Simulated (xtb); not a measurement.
# doublet C4H13AlSi+ at 3 levels

We compute a comparison of 3 runs (GFN2-xTB, GFN0-xTB, GFN1-xTB) of doublet C4H13AlSi+. 

The calculation is run with xtb 6.7.1.

8 further runs of the same task are left out: 8 set aside as unsound or not needed.

### 1 Starting point

C4H13AlSi+: 19 atoms, total charge +1, spin state doublet. As SMILES of the parent species, `C[CH2][Al]([SiH3])[CH2]C`. Geometry: a GFN2-xTB relaxation, a rough one for these elements and not checked as a minimum. This is one conformer, not always the lowest. That shape belongs to the parent species and isn't relaxed for this state.

Some bond lengths: Al1–C2 2.012 Å, C2–C3 1.542 Å, Al1–C9 2.012 Å, C9–C10 1.542 Å, Al1–Si16 2.427 Å, C2–H4 1.103 Å, C2–H5 1.102 Å, C3–H6 1.091 Å, C3–H7 1.090 Å, C3–H8 1.091 Å, C9–H11 1.103 Å, C9–H12 1.103 Å, C10–H13 1.091 Å, C10–H14 1.090 Å, C10–H15 1.091 Å, Si16–H17 1.480 Å. Some angles: Al1–C2–C3 111.6°, C2–Al1–C9 118.1°, C2–Al1–Si16 121.0°, C9–Al1–Si16 121.0°, Al1–C9–C10 112.1°, Al1–C2–H4 112.2°, Al1–C2–H5 112.0°, C3–C2–H4 108.2°, C3–C2–H5 107.5°, C2–C3–H6 111.6°.

### 2 Energy and gradient at GFN2-xTB (run 1)

.CHRG

```
1
```

.UHF

```
1
```

start.xyz

```xyz
19
start
Al    -0.136580    -0.193040     0.016600
C      1.875150    -0.152250    -0.000980
C      2.462590    -0.553370     1.367570
H      2.269950     0.842300    -0.266840
H      2.294710    -0.837390    -0.755930
H      3.552700    -0.579510     1.344420
H      2.157120     0.154640     2.138380
H      2.106840    -1.540640     1.665140
C     -1.118480     1.562730     0.017180
C     -1.576620     1.972350    -1.397260
H     -0.501820     2.381220     0.425140
H     -2.012860     1.531060     0.661280
H     -2.129850     2.912230    -1.383450
H     -0.718140     2.093900    -2.058320
H     -2.221530     1.206620    -1.829750
Si    -1.342520    -2.298940     0.021960
H     -0.683610    -3.383100    -0.740950
H     -2.695120    -2.214400    -0.575280
H     -1.581910    -2.904400     1.351090
```

On the command line:

```bash
$ xtb start.xyz --grad --json --gfn 2 > start.out
```

The log of the run:

```text
* xtb version 6.7.1
[...]
          :  # basis functions                  49          :
[...]
          :  # electrons                        35          :
[...]
          :  Hamiltonian                  GFN2-xTB          :
[...]
          :  net charge                          1          :
          :  unpaired electrons                  1          :
[...]
   *** convergence criteria satisfied after 17 iterations ***
[...]
         ::                     SUMMARY                     ::
         :::::::::::::::::::::::::::::::::::::::::::::::::::::
         :: total energy             -17.496092331849 Eh    ::
         :: gradient norm              0.043374994402 Eh/a0 ::
         :: HOMO-LUMO gap              3.257506197992 eV    ::
         ::.................................................::
         :: SCC energy               -17.731192365917 Eh    ::
         :: -> isotropic ES            0.106290544516 Eh    ::
         :: -> anisotropic ES         -0.010931093499 Eh    ::
         :: -> anisotropic XC          0.005551941055 Eh    ::
         :: -> dispersion             -0.009110851772 Eh    ::
         :: repulsion energy           0.235100034068 Eh    ::
         :: add. restraining           0.000000000000 Eh    ::
         :: total charge               1.000000000000 e     ::
         :::::::::::::::::::::::::::::::::::::::::::::::::::::
[...]
        18        1.0782           -0.5242422             -14.2654 (HOMO)
        19                         -0.4045310             -11.0078 (LUMO)
[...]
     #   Z          covCN         q      C6AA      α(0)
     1  13          2.614     0.319    95.187    19.936
     2   6          3.653    -0.154    23.833     7.011
     3   6          3.772    -0.105    22.543     6.766
     4   1          0.923     0.104     1.745     2.066
     5   1          0.923     0.089     1.884     2.147
     6   1          0.924     0.086     1.916     2.165
     7   1          0.924     0.056     2.243     2.342
     8   1          0.924     0.056     2.248     2.345
     9   6          3.653    -0.154    23.826     7.010
    10   6          3.770    -0.105    22.542     6.766
    11   1          0.923     0.104     1.750     2.069
    12   1          0.923     0.090     1.876     2.142
    13   1          0.924     0.087     1.913     2.163
    14   1          0.924     0.058     2.226     2.333
[...]
molecular dipole:
                 x           y           z       tot (Debye)
 q only:       -0.734      -1.219       0.020
   full:       -0.589      -0.962       0.028       2.868
molecular quadrupole (traceless):
[...]
          | TOTAL ENERGY              -17.496092331849 Eh   |
          | GRADIENT NORM               0.043374994402 Eh/α |
          | HOMO-LUMO GAP               3.257506197992 eV   |
           -------------------------------------------------
[...]
```

Standard error:

```text
normal termination of xtb
```

Run time: 0.042 s. Hardware: 1 thread of Arm Neoverse V1, shared host.

### 3 Energy and forces at GFN0-xTB (run 2)

.CHRG is that of step 2.

.UHF is that of step 2.

input.xyz

```xyz
19
start
Al    -0.13658    -0.19304     0.01660
C      1.87515    -0.15225    -0.00098
C      2.46259    -0.55337     1.36757
H      2.26995     0.84230    -0.26684
H      2.29471    -0.83739    -0.75593
H      3.55270    -0.57951     1.34442
H      2.15712     0.15464     2.13838
H      2.10684    -1.54064     1.66514
C     -1.11848     1.56273     0.01718
C     -1.57662     1.97235    -1.39726
H     -0.50182     2.38122     0.42514
H     -2.01286     1.53106     0.66128
H     -2.12985     2.91223    -1.38345
H     -0.71814     2.09390    -2.05832
H     -2.22153     1.20662    -1.82975
Si    -1.34252    -2.29894     0.02196
H     -0.68361    -3.38310    -0.74095
H     -2.69512    -2.21440    -0.57528
H     -1.58191    -2.90440     1.35109
```

On the command line:

```bash
$ xtb input.xyz --gfn 0 --json --grad | tee input.out
```

The log of the run:

```text
* xtb version 6.7.1
[...]
          :  # basis functions                  62          :
[...]
          :  # electrons                        35          :
[...]
 Zeroth order Hamiltonian       ...        0 min,  0.001 sec ( 12.793%)
[...]
         ::                     SUMMARY                     ::
         :::::::::::::::::::::::::::::::::::::::::::::::::::::
         :: total energy             -17.102726599501 Eh    ::
         :: gradient norm              0.028181085416 Eh/a0 ::
         :: HOMO-LUMO gap              2.975934855633 eV    ::
         ::.................................................::
         :: H0 energy                -18.596180027811 Eh    ::
         :: repulsion energy           0.252944798799 Eh    ::
         :: electrostat energy         1.245092916654 Eh    ::
         :: -> Gsolv                   0.000000000000 Eh    ::
         ::    -> Gsasa                0.000000000000 Eh    ::
         ::    -> Gshift               0.000000000000 Eh    ::
         :: dispersion energy         -0.004584287143 Eh    ::
         :: short-range corr.          0.000000000000 Eh    ::
         :: add. restraining           0.000000000000 Eh    ::
         :: total charge               1.000000000000 e     ::
         :::::::::::::::::::::::::::::::::::::::::::::::::::::
[...]
        18        1.0000           -0.3802244             -10.3464 (HOMO)
        19                         -0.2708608              -7.3705 (LUMO)
[...]
     #   Z          covCN         q      C6AA      α(0)
     1  13          2.614     0.278   141.110    23.191
     2   6          3.653    -0.306    30.359     7.999
     3   6          3.772    -0.337    30.902     8.017
     4   1          0.923     0.168     1.276     1.767
     5   1          0.923     0.161     1.322     1.798
     6   1          0.924     0.189     1.154     1.680
     7   1          0.924     0.170     1.262     1.757
     8   1          0.924     0.158     1.338     1.809
     9   6          3.653    -0.305    30.351     7.998
    10   6          3.770    -0.337    30.897     8.017
    11   1          0.923     0.168     1.276     1.767
    12   1          0.923     0.160     1.328     1.802
    13   1          0.924     0.189     1.155     1.681
    14   1          0.924     0.170     1.263     1.758
[...]
     #   Z sym  total        # sym  WBO       # sym  WBO       # sym  WBO
 ---------------------------------------------------------------------------
     1  13      2.579 --     9      0.780     2      0.780    16      0.550
     2   6      3.828 --     3      1.018     5      0.938     4      0.932
                             1      0.780
     3   6      3.976 --     2      1.018     6      0.977     7      0.973
                             8      0.969
     4   1      0.986 --     2      0.932
     5   1      0.989 --     2      0.938
     6   1      0.982 --     3      0.977
     7   1      0.982 --     3      0.973
     8   1      0.982 --     3      0.969
     9   6      3.825 --    10      1.017    12      0.939    11      0.932
                             1      0.780
    10   6      3.976 --     9      1.017    13      0.977    14      0.972
[...]
          | TOTAL ENERGY              -17.102726599501 Eh   |
          | GRADIENT NORM               0.028181085416 Eh/α |
          | HOMO-LUMO GAP               2.975934855633 eV   |
           -------------------------------------------------
[...]
```

Standard error:

```text
normal termination of xtb
```

Run time: 0.031 s. Hardware: 1 thread of Arm Neoverse V1, shared host.

### 4 Energy and gradient at GFN1-xTB (run 3)

in.coord

```
$coord angs
    -0.1365800    -0.1930400     0.0166000  Al
     1.8751500    -0.1522500    -0.0009800  C
     2.4625900    -0.5533700     1.3675700  C
     2.2699500     0.8423000    -0.2668400  H
     2.2947100    -0.8373900    -0.7559300  H
     3.5527000    -0.5795100     1.3444200  H
     2.1571200     0.1546400     2.1383800  H
     2.1068400    -1.5406400     1.6651400  H
    -1.1184800     1.5627300     0.0171800  C
    -1.5766200     1.9723500    -1.3972600  C
    -0.5018200     2.3812200     0.4251400  H
    -2.0128600     1.5310600     0.6612800  H
    -2.1298500     2.9122300    -1.3834500  H
    -0.7181400     2.0939000    -2.0583200  H
    -2.2215300     1.2066200    -1.8297500  H
    -1.3425200    -2.2989400     0.0219600  Si
    -0.6836100    -3.3831000    -0.7409500  H
    -2.6951200    -2.2144000    -0.5752800  H
    -1.5819100    -2.9044000     1.3510900  H
$end
```

On the command line:

```bash
$ xtb in.coord --grad --gfn 1 -c 1 -u 1 | tee run.log
```

The log of the run:

```text
* xtb version 6.7.1
[...]
          :  # basis functions                  62          :
[...]
          :  # electrons                        35          :
[...]
          :  Hamiltonian                  GFN1-xTB          :
[...]
          :  net charge                          1          :
          :  unpaired electrons                  1          :
[...]
   *** convergence criteria satisfied after 13 iterations ***
[...]
         ::                     SUMMARY                     ::
         :::::::::::::::::::::::::::::::::::::::::::::::::::::
         :: total energy             -18.088035088875 Eh    ::
         :: gradient norm              0.038370190300 Eh/a0 ::
         :: HOMO-LUMO gap              3.542828995326 eV    ::
         ::.................................................::
         :: SCC energy               -18.303820427464 Eh    ::
         :: -> electrostatic           0.088084654881 Eh    ::
         :: repulsion energy           0.222658824100 Eh    ::
         :: dispersion energy         -0.006873485511 Eh    ::
         :: halogen bond corr.         0.000000000000 Eh    ::
         :: add. restraining           0.000000000000 Eh    ::
         :: total charge               1.000000000000 e     ::
         :::::::::::::::::::::::::::::::::::::::::::::::::::::
[...]
        18        1.0780           -0.5530798             -15.0501 (HOMO)
        19                         -0.4228832             -11.5072 (LUMO)
[...]
     #   Z sym  total        # sym  WBO       # sym  WBO       # sym  WBO
 ---------------------------------------------------------------------------
     1  13      2.863 --     2      0.750     9      0.750    16      0.681
     2   6      3.876 --     3      1.006     5      0.929     4      0.912
                             1      0.750     9      0.160
     3   6      3.988 --     2      1.006     7      0.962     8      0.958
                             6      0.956
     4   1      0.989 --     2      0.912
     5   1      0.993 --     2      0.929
     6   1      0.976 --     3      0.956
     7   1      0.997 --     3      0.962
     8   1      0.997 --     3      0.958
     9   6      3.869 --    10      1.006    12      0.929    11      0.911
                             1      0.750     2      0.160
    10   6      3.987 --     9      1.006    14      0.961    15      0.960
[...]
          | TOTAL ENERGY              -18.088035088875 Eh   |
          | GRADIENT NORM               0.038370190300 Eh/α |
          | HOMO-LUMO GAP               3.542828995326 eV   |
           -------------------------------------------------
[...]
```

Standard error:

```text
normal termination of xtb
```

Run time: 0.042 s. Hardware: 1 thread of Arm Neoverse V1, shared host.

### 5 All runs side by side

```
run     level  energy (Eh)  HOMO energy (eV)  LUMO energy (eV)  dispersion energy (kJ/mol)  wall time
  1  GFN2-xTB   -17.496092            -14.27            -11.01                      -23.92    0.042 s
  2  GFN0-xTB   -17.102727            -10.35             -7.37                      -12.04    0.031 s
  3  GFN1-xTB   -18.088035            -15.05            -11.51                      -18.05    0.042 s
```

### 6 Summary of results

| quantity | value |
| --- | --- |
| run 3: total energy | -18.08804 Eh |
| run 3: HOMO energy (partly filled) | -15.05 eV |
| run 3: LUMO energy | -11.51 eV |
| run 3: dispersion energy | -18.05 kJ/mol |
| run 3: largest force on an atom | 1.048 eV/Å |

Force-field and semi-empirical energies have zeros of their own, so their totals don't compare. All runs together took 0.12 s, the longest 0.042 s.
